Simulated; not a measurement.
# Cd3Fe: one candidate structure

Where does Cd3Fe go from the start given, BiF3 (D0_3) type (Fm-3m, No. 225)?

Program: an electronic-structure code. Level of theory: DFT PBE, scalar-relativistic, plane waves, PAW. These are calculated values, not measurements.

1 further run of the same task is left out (it didn't finish).

## (1) The starting structure

It takes space group Fm-3m (No. 225, cubic). The conventional cell has a = 7.223 Å, b = 7.223 Å, c = 7.223 Å, α = 90.00°, β = 90.00°, γ = 90.00°. Cd (site symmetry m-3m) is surrounded by 8 Cd at 3.13 Å. Around Cd (site symmetry -43m) lie 4 Cd at 3.13 Å and 4 Fe at 3.13 Å. Fe (site symmetry m-3m) has 8 Cd at 3.13 Å as nearest neighbours.

Coordinates:

```xyz
4
Lattice="0.0000 3.6115 3.6115 3.6115 0.0000 3.6115 3.6115 3.6115 0.0000" Properties=species:S:1:pos:R:3 pbc="T T T"
Cd    3.6115    3.6115    3.6115
Cd    1.8057    1.8057    1.8057
Cd    5.4172    5.4172    5.4172
Fe    0.0000    0.0000    0.0000
```

This is candidate A: BiF3 (D0_3) type (Fm-3m, No. 225).

## (2) A first look at the start (candidate A)

input.yaml

```yaml
crystal:
  lattice:
    - [0.0, 3.6114640143, 3.6114640143]
    - [3.6114640143, 0.0, 3.6114640143]
    - [3.6114640143, 3.6114640143, 0.0]
  atoms:
    - { symbol: Cd, position: [0.5, 0.5, 0.5] }
    - { symbol: Cd, position: [0.25, 0.25, 0.25] }
    - { symbol: Cd, position: [0.75, 0.75, 0.75] }
    - { symbol: Fe, position: [0.0, 0.0, 0.0], spin: 4.0 }
basis:
  ecutwfc: 420
kpoints:
  mp_grid: { grid: [4, 4, 4] }
hamiltonian:
  xc: pbe
scf:
  occupations: { method: gaussian, width: 0.1 }
  lower_state_search: "off"
output:
  forces: true
  stress: true
  eigenvalues: true
  populations: true
magnetization:
  spin_polarized: true
```

On the command line:

```console
$ dft run input.yaml --threads 1 --pin off --max-ram 2560MiB --backend cpu --events-out ev --progress --plain --runs-dir out
```

Log, cut to the lines that bear on the results:

```text
[...]
SCF converged after 16 iterations
Magnetization: 2.7429 μB (39.3715 up, 36.6285 down)
Absolute magnetization: 3.2431 μB (∫|ρ↑−ρ↓|, with the PAW one-centre terms)
Spin contamination: 0.2514 ħ² per cell (⟨S²⟩ above its minimum at these occupations)
Per-site moments (μB) at R_I (Å): [(-0.011155262254219103, 1.2901430772603149), (-0.060787798399382635, 1.290143077260315), (-0.060787798399382774, 1.2901430772603149), (2.9426425045135587, 1.2901430772603149)]
Free energy (F): -29241.828953 eV
[...]
E sigma→0 (E₀):  -29241.814637 eV
Entropy (-TS):   -0.028631 eV (-7.158 meV/atom)
Fermi energy:    11.667196 eV
[...]
--- Forces (eV/Å), atoms counted from 1 ---
  atom   1  Cd     0.00000000    -0.00000000     0.00000000
  atom   2  Cd     0.00000000     0.00000000     0.00000000
  atom   3  Cd     0.00000000     0.00000000    -0.00000000
  atom   4  Fe    -0.00000000     0.00000000     0.00000000
[...]
--- Stress (GPa, compression-positive) ---
       -9.218822      -0.000000       0.000000
       -0.000000      -9.218822      -0.000000
        0.000000      -0.000000      -9.218822
  P = ⅓ Tr σ = -9.2188 GPa (-92.188 kbar)
--- Band table (eV; the first three rows and the last of 16) ---
[...]
--- Löwdin populations: 4 sites ---
  site symbol       q [e]    m [muB]
     0     Cd     19.3902     0.0073
     1     Cd     19.3566    -0.0471
     2     Cd     19.3566    -0.0471
     3     Fe     15.9784     2.9043
  spilling = 0.025240 (of n_electrons = 76.000000)
```

It took 8.1 s on 1 thread of Arm Neoverse V1, shared host; peak memory 0.37 GiB.

Per atom:

```tsv
atom	moment in the atom's sphere (μB)	Löwdin electrons
Cd1	-0.01	19.39
Cd2	-0.06	19.36
Cd3	-0.06	19.36
Fe4	2.94	15.98
```

The Löwdin counts miss 1.92 of the 76 electrons, which the atomic orbitals do not span, so they are no charges.

From the probe: pressure -9.2 GPa, largest force 0.00 eV/Å, gap on this mesh none (metal). Stress or forces are large, so a loose relaxation on a coarse mesh comes first.

## (3) A loose first relaxation (candidate A)

input.yaml, as its differences from that of step 2:

```diff
@@ -9,3 +9,3 @@
     - { symbol: Cd, position: [0.75, 0.75, 0.75] }
-    - { symbol: Fe, position: [0.0, 0.0, 0.0], spin: 4.0 }
+    - { symbol: Fe, position: [0.0, 0.0, 0.0], spin: 3.24 }
 basis:
@@ -26 +26,6 @@
   spin_polarized: true
+relax:
+  adjacent_minimum: "off"
+  f_tol: 0.04
+  max_steps: 70
+  cell: { stress_tol: 0.4 }
```

On the command line:

```console
$ dft run input.yaml --threads 1 --pin off --max-ram 2560MiB --backend cpu --events-out ev --progress --plain --runs-dir out
```

Log:

```text
Warning: RAYON_NUM_THREADS=1 ignored (pool sized by the plan → 1); use --threads N
Engine: dft, aarch64-unknown-linux-gnu
Pseudopotentials: kind: paw
Pseudopotential: Cd, paw, valence charge 20, recommended cutoff 420 eV (normal), Cd.paw
Pseudopotential: Fe, paw, valence charge 16, recommended cutoff 420 eV (normal), Fe.paw
Functional definition: PBE
  parameter kappa = 0.804
  parameter beta = 0.06672455060314922
  exchange = pbe_x(kappa = kappa, mu = beta*pi^2/3)
  correlation = pbe_c(beta = beta)
Crystal: 4 atoms, lattice volume = 94.206 Å³
Basis set: ecut = 420 eV, 1837 PW (Γ), exchange–correlation on 72×72×72 points (8 copies of the dense FFT grid, shifted against one another)
Bands: 48, of which v1, the nominal top of the filled ones, is band 38 counted from 1 (37 counted from 0)
Symmetry: 48 space group operations
Space group: Fm-3m (ITA 225), of the structure as read, at distance tolerance 4.6e-5 Å
Magnetic group: BNS 225.116 (UNI 1618), of the structure as read, at distance tolerance 4.6e-5 Å
k-points: 8 of 64
Non-local potential: Cd, projectors of the file, l = 0: 3, l = 1: 2, l = 2: 2, l = 3: 1
Non-local potential: Fe, projectors of the file, l = 0: 3, l = 1: 2, l = 2: 3, l = 3: 1
PAW form: soft (Blöchl's): semilocal exchange-correlation on the pseudo side does not see the compensation charge
PAW one-centre angular grid: Cd, 590 points (default); XC on 64 Gauss nodes
PAW one-centre angular grid: Fe, 590 points (default); XC on 64 Gauss nodes
Initial density: superposition of atomic densities (chi_scale 0.1, normalization cell)
Starting moments: Σ|m| = 3.24 μB on 1 of 4 sites
Initial wavefunctions: pseudopotential atomic-orbital guess
Functional: x = pbe(κ = 0.804, μ = 0.2195149727645171), c = pbe(β = 0.06672455060314922)
SCF iter   1: F=—  HF=-29245.040316 eV  |F-HF|=—  |Δ(HF+E_count)|=         —  Δρ=1.73e-1 (↑3.10e-2 ↓1.73e-1)  dr2=4.82e1  dr2_m=4.75e0  M=1.141 μB ∫|m|=1.227 μB  β_m=0.30  ethr=3.10e-3  ⟨swp⟩=7.2  Hψ=2669  notcnv=0  defer=4
preconditioner: auto → Kerker (q_TF=auto, 2.632 Å⁻¹)  [metal: Δε(μ)=0.065 eV  Ē_g=10.454 eV  σ=0.100 eV  W_gap=0.32  n_scr=26 (ndim 8)  ℏωp=25.4 eV  f_vac=0.000  D(μ)=5.57/eV (n_scr^D=58)]
spin=Collinear: Kerker preconditioning applied to the charge; magnetization (m = ρ↑ − ρ↓) channel mixes plain (no charge-response kernel on spin).
SCF iter   2: F=—  HF=-29244.839302 eV  |F-HF|=—  |Δ(HF+E_count)|=   2.01e-1  Δρ=1.15e-1 (↑7.23e-2 ↓1.15e-1)  dr2=2.82e1  dr2_m=5.23e-1  M=4.071 μB ∫|m|=4.343 μB  β_m=0.30  ethr=3.10e-3  ⟨swp⟩=3.4  Hψ=1710  notcnv=0  defer=63
SCF iter   3: F=—  HF=-29241.935605 eV  |F-HF|=—  |Δ(HF+E_count)|=    2.90e0  Δρ=2.13e-2 (↑2.11e-2 ↓2.13e-2)  dr2=1.16e0  dr2_m=1.17e-2  M=3.192 μB ∫|m|=3.507 μB  β_m=0.30  ethr=3.10e-3  ⟨swp⟩=2.9  Hψ=1603  notcnv=0  defer=65
SCF iter   4: F=—  HF=-29243.031120 eV  |F-HF|=—  |Δ(HF+E_count)|=    1.10e0  Δρ=1.24e-1 (↑2.42e-2 ↓1.24e-1)  dr2=2.11e1  dr2_m=2.40e0  M=1.469 μB ∫|m|=2.138 μB  β_m=0.30  ethr=1.52e-3  ⟨swp⟩=3.0  Hψ=1625  notcnv=0  defer=48
SCF iter   5: F=—  HF=-29241.916842 eV  |F-HF|=—  |Δ(HF+E_count)|=    1.11e0  Δρ=4.28e-2 (↑9.78e-3 ↓4.28e-2)  dr2=2.84e0  dr2_m=2.68e-1  M=3.730 μB ∫|m|=3.894 μB  β_m=0.30  ethr=1.52e-3  ⟨swp⟩=2.9  Hψ=1621  notcnv=0  defer=55
SCF iter   6: F=—  HF=-29241.779086 eV  |F-HF|=—  |Δ(HF+E_count)|=   1.38e-1  Δρ=1.04e-2 (↑9.29e-3 ↓1.04e-2)  dr2=3.44e-1  dr2_m=7.58e-3  M=3.242 μB ∫|m|=3.558 μB  β_m=0.30  ethr=1.52e-3  ⟨swp⟩=2.1  Hψ=991  notcnv=0  defer=47
Mixer restart at iter 6: flushing history
spin-set hold released at iteration 6 (the charge has settled, or the pull on large starting moments outlasts its swing): the magnetisation degrees of freedom join the quasi-Newton model from the next iteration; the mixer history was flushed
SCF iter   7: F=—  HF=-29241.810451 eV  |F-HF|=—  |Δ(HF+E_count)|=   3.14e-2  Δρ=2.98e-2 (↑5.21e-3 ↓2.98e-2)  dr2=7.18e-1  dr2_m=2.42e-1  M=2.670 μB ∫|m|=3.146 μB  β_m=0.13  ethr=4.53e-4  ⟨swp⟩=2.1  Hψ=918  notcnv=0  defer=47  recentre
SCF iter   8: F=—  HF=-29241.775825 eV  |F-HF|=—  |Δ(HF+E_count)|=   3.46e-2  Δρ=8.00e-3 (↑8.00e-3 ↓5.77e-3)  dr2=4.70e-2  dr2_m=2.83e-2  M=3.031 μB ∫|m|=3.423 μB  β_m=0.22  ethr=4.53e-4  ⟨swp⟩=2.0  Hψ=1050  notcnv=0  defer=47
SCF iter   9: F=—  HF=-29241.792934 eV  |F-HF|=—  |Δ(HF+E_count)|=   1.71e-2  Δρ=9.89e-3 (↑5.37e-3 ↓9.89e-3)  dr2=2.88e-2  dr2_m=4.68e-2  M=2.902 μB ∫|m|=3.315 μB  β_m=0.30  ethr=6.19e-5  ⟨swp⟩=1.8  Hψ=805  notcnv=0  defer=47
SCF iter  10: F=—  HF=-29241.814120 eV  |F-HF|=—  |Δ(HF+E_count)|=   2.12e-2  Δρ=9.35e-3 (↑2.74e-3 ↓9.35e-3)  dr2=4.71e-2  dr2_m=2.99e-2  M=2.825 μB ∫|m|=3.263 μB  β_m=0.47  ethr=3.79e-5  ⟨swp⟩=1.6  Hψ=746  notcnv=0  defer=47
SCF iter  11: F=—  HF=-29241.828398 eV  |F-HF|=—  |Δ(HF+E_count)|=   1.43e-2  Δρ=9.81e-4 (↑9.79e-4 ↓9.81e-4)  dr2=9.68e-4  dr2_m=6.81e-4  M=2.757 μB ∫|m|=3.242 μB  β_m=0.62  ethr=3.79e-5  ⟨swp⟩=2.1  Hψ=1351  notcnv=0  defer=47
SCF iter  12: F=—  HF=-29241.828773 eV  |F-HF|=—  |Δ(HF+E_count)|=   3.76e-4  Δρ=5.16e-4 (↑5.16e-4 ↓3.40e-4)  dr2=3.97e-4  dr2_m=1.12e-4  M=2.738 μB ∫|m|=3.233 μB  β_m=0.81  ethr=1.27e-6  ⟨swp⟩=2.1  Hψ=935  notcnv=0  defer=47
SCF iter  13: F=—  HF=-29241.828920 eV  |F-HF|=—  |Δ(HF+E_count)|=   1.47e-4  Δρ=3.05e-4 (↑9.19e-5 ↓3.05e-4)  dr2=1.74e-4  dr2_m=1.68e-5  M=2.738 μB ∫|m|=3.233 μB  β_m=0.83  ethr=5.22e-7  ⟨swp⟩=2.0  Hψ=974  notcnv=0  defer=47
SCF iter  14: F=—  HF=-29241.828940 eV  |F-HF|=—  |Δ(HF+E_count)|=   1.96e-5  Δρ=1.24e-4 (↑4.99e-5 ↓1.24e-4)  dr2=3.09e-5  dr2_m=2.27e-6  M=2.741 μB ∫|m|=3.236 μB  β_m=0.88  ethr=2.29e-7  ⟨swp⟩=1.2  Hψ=728  notcnv=0  defer=47
SCF iter  15: F=—  HF=-29241.828953 eV  |F-HF|=—  |Δ(HF+E_count)|=   1.27e-5  Δρ=1.27e-5 (↑9.70e-6 ↓1.27e-5)  dr2=5.23e-7  dr2_m=3.16e-8  M=2.743 μB ∫|m|=3.237 μB  β_m=0.94  ethr=4.07e-8  ⟨swp⟩=1.2  Hψ=726  notcnv=0  defer=47
SCF iter  16: F=—  HF=-29241.828953 eV  |F-HF|=—  |Δ(HF+E_count)|=   1.65e-8  Δρ=1.85e-5 (↑4.09e-6 ↓1.85e-5)  dr2=2.56e-7  dr2_m=1.01e-7  M=2.743 μB ∫|m|=3.238 μB  β_m=0.97  ethr=6.88e-10  ⟨swp⟩=2.3  Hψ=1008  notcnv=0  defer=47
SCF iter  17: F=-29241.828953 eV  HF=-29241.828953 eV  |F-HF|=2.52e-8  |Δ(HF+E_count)|=  7.93e-10  Δρ=6.82e-6 (↑2.30e-6 ↓6.82e-6)  dr2=2.64e-8  dr2_m=1.66e-8  M=2.743 μB ∫|m|=3.237 μB  ethr=1.32e-10  ⟨swp⟩=7.9  Hψ=3087  notcnv=0
SCF 1 converged in 17 iterations: F = -29241.828953 eV  dr2 = 2.64e-8
relax step   1: F+E_penalty+E_count = -29241.82895279 eV  Δ(F+E_penalty+E_count) = +0.000e0 eV  max|allowed force component| = 4.626e-18 eV/Å  Δτ_max = 0.0000 Å  P = -9.219 GPa  Ω = 94.206 Å³  (17 SCF iters, dr2 threshold 1.00e-7 eV, accepted)
[... 26 lines left out ...]
relax step   2: F+E_penalty+E_count = -29242.45333137 eV  Δ(F+E_penalty+E_count) = -6.244e-1 eV  max|allowed force component| = 2.284e-17 eV/Å  Δτ_max = 0.0000 Å  P = -4.703 GPa  Ω = 81.089 Å³  energy of the carried Pulay correction = +4.978e-3 eV  (13 SCF iters, dr2 threshold 4.00e-7 eV, accepted)
[... 21 lines left out ...]
relax step   3: F+E_penalty+E_count = -29242.48348257 eV  Δ(F+E_penalty+E_count) = -3.015e-2 eV  max|allowed force component| = 9.830e-18 eV/Å  Δτ_max = 0.0000 Å  P = +5.270 GPa  Ω = 70.864 Å³  energy of the carried Pulay correction = +9.410e-3 eV  (11 SCF iters, dr2 threshold 4.00e-7 eV, accepted)
[... 20 lines left out ...]
relax step   4: F+E_penalty+E_count = -29242.54697496 eV  Δ(F+E_penalty+E_count) = -6.349e-2 eV  max|allowed force component| = 1.561e-17 eV/Å  Δτ_max = 0.0000 Å  P = -0.693 GPa  Ω = 75.923 Å³  energy of the carried Pulay correction = +7.151e-3 eV  (11 SCF iters, dr2 threshold 4.00e-7 eV, accepted)
[... 13 lines left out ...]
relax step   5: F+E_penalty+E_count = -29242.54881938 eV  Δ(F+E_penalty+E_count) = -1.844e-3 eV  max|allowed force component| = 1.475e-17 eV/Å  Δτ_max = 0.0000 Å  P = -0.019 GPa  Ω = 75.233 Å³  energy of the carried Pulay correction = +7.451e-3 eV  (8 SCF iters, dr2 threshold 4.00e-7 eV, accepted)
[... 15 lines left out ...]
relax step   6: F+E_penalty+E_count = -29242.54188825 eV  Δ(F+E_penalty+E_count) = +6.931e-3 eV  max|allowed force component| = 1.330e-17 eV/Å  Δτ_max = 0.0000 Å  P = -0.046 GPa  Ω = 75.233 Å³  stress off target by 4.62e-2 GPa  SCF on the basis re-selected at this cell (its energy is not comparable with the rows above)  (9 SCF iters)
basis re-selected at this cell: Δ(F+E_penalty+E_count) = +6.931e-3 eV, ΔP = -0.028 GPa vs the last step (what re-selecting the basis moved, of the pressure what is left beyond the Pulay correction that the steps carried, after the strain that the cell walked since its last selection, with what the two solves' SCF thresholds leave and, on support functions, any second-order correction that the steps lacked; it is no measure of the basis error at this ecutwfc). The dense FFT grid was sized anew with the basis: this SCF ran on 32×32×32 points, the steps before it on 36×36×36, so part of this shift can come from that change (see relax.cell in the input reference). This SCF's stress stands 4.62e-2 GPa from its target on what of the cell is left free (relax.cell.stress_tol is 4.00e-1 GPa) and its largest allowed force component is 1.33e-17 eV/Å (relax.f_tol is 4.00e-2 eV/Å): within both
SCF converged after 9 iterations
Magnetization: 2.5280 μB (39.2640 up, 36.7360 down)
Absolute magnetization: 2.9229 μB (∫|ρ↑−ρ↓|, with the PAW one-centre terms)
Spin contamination: 0.1685 ħ² per cell (⟨S²⟩ above its minimum at these occupations)
Per-site moments (μB) at R_I (Å): [(-0.018760098779095895, 1.1969646159654261), (-0.03988803613743116, 1.1969646159654266), (-0.03988803613743146, 1.1969646159654261), (2.635166569956762, 1.1969646159654264)]
Free energy (F): -29242.541888 eV
Harris-Foulkes:  -29242.541888 eV  (|F-HF|=4.11e-10)
Internal energy: -29242.517613 eV  (E = F + TS)
E sigma→0 (E₀):  -29242.529751 eV
Entropy (-TS):   -0.024275 eV (-6.069 meV/atom)
Fermi energy:    15.559564 eV
--- Per-component energies (eV) ---
  E_band       = -1391.153603
  E_kinetic    = 1860.751984
  E_local      = -10806.444078  (includes V_loc(G=0)·N_el)
  E_nonlocal   = 322.876944
  E_hartree    = 4983.150555
  E_xc         = -647.571326
  E_vxc        = -816.098769  (∫ρ·V_xc dr)
  E_paw        = -13615.712727  (= ΣΔE_a)
  E_vpaw       = -1918.541010  (= ΣTr[D̂ρ^β])
  E_aug_tail   = 0.000821  (compensation charges beyond the density's cutoff)
  E_ewald      = -11339.569787
  E_smearing   = -0.024275  (= −TS)
  E_closure    = 0.000000  (closes the sum)
  Σ components = -29242.541888   (vs F -29242.541888, Δ=0.00e0)
--- Forces (eV/Å), atoms counted from 1 ---
  atom   1  Cd     0.00000000    -0.00000000     0.00000000
  atom   2  Cd    -0.00000000     0.00000000    -0.00000000
  atom   3  Cd     0.00000000    -0.00000000     0.00000000
  atom   4  Fe    -0.00000000     0.00000000    -0.00000000
  max |Σ_I F_I| component: 4.63e-18 eV/Å
--- Stress (GPa, compression-positive) ---
       -0.046198       0.000000       0.000000
        0.000000      -0.046198       0.000000
        0.000000       0.000000      -0.046198
  P = ⅓ Tr σ = -0.0462 GPa (-0.462 kbar)
--- Band table (eV; the first three rows and the last of 16) ---
  k-point 0 ↑: bands = ["-87.6722", "-87.4355", "-87.4348", "-72.6730", "-48.7226", "-48.7226", "-48.7226", "-48.4842", "-48.4842", "-48.4842", "-48.4765", "-48.4765", "-48.4765", "-38.7551", "-38.7551", "-38.7551", "5.7653", "5.7653", "6.0681", "6.0681", "6.0681", "6.2741", "6.2741", "6.2741", "6.4647", "6.9678", "6.9678", "7.1077", "7.1077", "7.1077", "7.1638", "7.1638", "13.1271", "13.1271", "13.1676", "13.1676", "13.1676", "17.8260", "18.4726", "18.7282", "18.7282", "18.7282", "19.0044", "19.0044", "19.0044", "19.9770", "19.9770", "19.9770"]
[... 3 lines left out ...]
--- Relaxed structure (5 steps of the walk, 5 accepted, 1 SCFs on fresh bases) ---
  F+E_penalty+E_count = -29242.54188825 eV   max|allowed force component| = 1.330e-17 eV/Å   (the final SCF, on the basis selected at the relaxed cell)
  cell:  # Å, volume = 75.2333 Å³
    - [-1.108243409913665e-33, 3.3506319672150107, 3.3506319672150107]
    - [3.3506319672150107, -1.999933530152645e-33, 3.3506319672150107]
    - [3.3506319672150107, 3.3506319672150107, 7.897826650988165e-34]
  atoms:
    - { symbol: Cd, position: [0.5, 0.5, 0.5] }
    - { symbol: Cd, position: [0.25, 0.25, 0.25] }
    - { symbol: Cd, position: [0.7499999999999999, 0.7499999999999999, 0.7499999999999999] }
    - { symbol: Fe, position: [8.6057741631533e-34, -8.578693419831158e-34, -5.154715334664826e-34] }
--- Löwdin populations: 4 sites ---
  site symbol       q [e]    m [muB]
     0     Cd     19.3016    -0.0094
     1     Cd     19.2891    -0.0325
     2     Cd     19.2891    -0.0325
     3     Fe     16.1082     2.6365
  spilling = 0.026474 (of n_electrons = 76.000000)
```

Run time: 37 s. Hardware: 1 thread of Arm Neoverse V1, shared host; peak memory 0.39 GiB.

Step by step:

```csv
step,E - E(step 1) (eV/cell),largest force component (eV/Å),pressure (GPa),volume (Å³)
1,0.0000,0.0000,-9.22,94.21
2,-0.6244,0.0000,-4.70,81.09
3,-0.6545,0.0000,5.27,70.86
4,-0.7180,0.0000,-0.69,75.92
5,-0.7199,0.0000,-0.02,75.23
6,-0.7129,0.0000,-0.05,75.23
```

Step 1 is the start. Step 6 repeats the geometry before it on a plane-wave basis chosen anew for that cell, so its energy need not be comparable with the rows above.

Lengths and angles in the start's conventional setting:

|  | before | after | change |
| --- | --- | --- | --- |
| a (Å) | 7.223 | 6.701 | -7.2 % |
| b (Å) | 7.223 | 6.701 | -7.2 % |
| c (Å) | 7.223 | 6.701 | -7.2 % |
| volume (Å³/atom) | 23.55 | 18.81 | -20.1 % |
| shortest distance (Å) | 3.128 | 2.902 | -7.2 % |
| space group (0.01 Å) | Fm-3m | Fm-3m | same |

Forces and stress were held to the start's 48 operations: a distortion of lower symmetry was not tested.

Per atom:

```tsv
atom	moment in the atom's sphere (μB)	Löwdin electrons
Cd1	-0.02	19.30
Cd2	-0.04	19.29
Cd3	-0.04	19.29
Fe4	2.64	16.11
```

The Löwdin counts miss 2.01 of the 76 electrons, which the atomic orbitals do not span, so they are no charges.

[end of part 1 of 2]
